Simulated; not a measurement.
The system is Ba2Tl5V3O12.

```
Ba V Tl O
1.0
     6.54548    0.00000    0.00000
     0.00000    6.54548    0.00000
     0.00000    0.00000   13.57484
Ba V Tl O
2 3 5 12
Direct
  0.50000 0.00000 0.56322
  0.00000 0.50000 0.43678
  0.00000 0.00000 0.50000
  0.00000 0.00000 0.00000
  0.50000 0.50000 0.50000
  0.50000 0.00000 0.02980
  0.00000 0.50000 0.68840
  0.00000 0.50000 0.97020
  0.50000 0.00000 0.31160
  0.50000 0.50000 0.00000
  0.81622 0.88853 0.42632
  0.88853 0.18378 0.57368
  0.11147 0.81622 0.57368
  0.18378 0.11147 0.42632
  0.82276 0.85849 0.93300
  0.85849 0.17724 0.06700
  0.14151 0.82276 0.06700
  0.17724 0.14151 0.93300
  0.68323 0.61113 0.57410
  0.61113 0.31677 0.42590
  0.38887 0.68323 0.42590
  0.31677 0.38887 0.57410
```

The cell was built by a generator and needn't be a form met in nature.

```yaml
Program: an electronic-structure code
Task: relaxation of cell and atoms
Functional: r2SCAN
Potentials_or_basis: built-in PAW
Cutoff: "500 eV (not typed: the program's choice for these potentials)"
k_mesh: 3 × 3 × 2
Occupations: fermi-dirac, width 0.05 eV
Spin: collinear spin, ferromagnetic start
Starting_moments: "[0.0, 0.0, 2.0, 2.0, 2.0, 0.0, 0.0, 0.0, 0.0, 0.0, 0.0, 0.0, 0.0, 0.0, 0.0, 0.0, 0.0, 0.0, 0.0, 0.0, 0.0, 0.0] μB"
```

At the start: volume 26.44 Å³/atom.

Where does the relaxation end?

It ends after 15 steps and the volume is 21.79 Å³/atom (-17.6 %); space group P-4 (No. 81, to 0.05 Å); moment 0.00 μB per cell.

Step by step:
| step | energy change (eV) | largest force (eV/Å) | volume (Å³) |
| --- | --- | --- | --- |
| 1 | 0.0000 | 0.4334 | 581.59 |
| 2 | -0.0220 | 0.4442 | 548.95 |
| 3 | -0.0845 | 0.3440 | 552.67 |
| 4 | -0.1355 | 0.1241 | 530.00 |
| 5 | -0.1399 | 0.0385 | 532.86 |
| 6 | -0.1421 | 0.0282 | 531.69 |
| 7 | -0.1501 | 0.0204 | 524.33 |
| 8 | -0.1644 | 0.0650 | 508.27 |
| 9 | -0.1809 | 0.1323 | 499.89 |
| 10 | -0.2003 | 0.1915 | 488.50 |
| 11 | -0.2014 | 0.2407 | 488.67 |
| 12 | -0.2163 | 0.0560 | 485.20 |
| 13 | -0.2201 | 0.0211 | 479.25 |
| 14 | -0.2204 | 0.0027 | 479.43 |
| 15 | -0.1957 | 0.0056 | 479.43 |

Final structure:
```yaml
crystal:
  lattice:
    - [6.49681, 0.00000, 0.00000]
    - [0.00000, 6.49681, 0.00000]
    - [0.00000, 0.00000, 11.35864]
  atoms:
    - { symbol: Ba, position: [0.50000, 0.00000, 0.57552] }
    - { symbol: Ba, position: [0.00000, 0.50000, 0.42448] }
    - { symbol: V, position: [0.00000, 0.00000, 0.50000] }
    - { symbol: V, position: [0.00000, 0.00000, 0.00000] }
    - { symbol: V, position: [0.50000, 0.50000, 0.50000] }
    - { symbol: Tl, position: [0.50000, 0.00000, 0.96595] }
    - { symbol: Tl, position: [0.00000, 0.50000, 0.72228] }
    - { symbol: Tl, position: [0.00000, 0.50000, 0.03405] }
    - { symbol: Tl, position: [0.50000, 0.00000, 0.27772] }
    - { symbol: Tl, position: [0.50000, 0.50000, 0.00000] }
    - { symbol: O, position: [0.81498, 0.88882, 0.41327] }
    - { symbol: O, position: [0.88882, 0.18502, 0.58673] }
    - { symbol: O, position: [0.11118, 0.81498, 0.58673] }
    - { symbol: O, position: [0.18502, 0.11118, 0.41327] }
    - { symbol: O, position: [0.85567, 0.82360, 0.92184] }
    - { symbol: O, position: [0.82360, 0.14433, 0.07816] }
    - { symbol: O, position: [0.17640, 0.85567, 0.07816] }
    - { symbol: O, position: [0.14433, 0.17640, 0.92184] }
    - { symbol: O, position: [0.68410, 0.60950, 0.58801] }
    - { symbol: O, position: [0.60950, 0.31590, 0.41199] }
    - { symbol: O, position: [0.39050, 0.68410, 0.41199] }
    - { symbol: O, position: [0.31590, 0.39050, 0.58801] }
```

Caveat: the magnetic or orbital state may not be the lowest; the volume moved by over 15 %; the plane-wave basis is chosen anew once the cell has moved, so the energies of steps on either side of that aren't comparable; the PAW data sets come from PBE, with cores solved anew for the run's functional, which leaves a small shift of forces and pressure; the starting moments weren't kept.

Timing: the r2SCAN cell relaxation behind this (22 atoms in its input) took 3.1 min of wall time on 8 threads of AMD EPYC 9R45 (Zen 5), with a peak memory of 4.5 GiB. Launch command: `dft run input.yaml --threads 8 --pin off --max-ram 20480MiB --backend cpu --events-out ev --progress --plain --runs-dir out`. The host was shared, and the program was a development build.
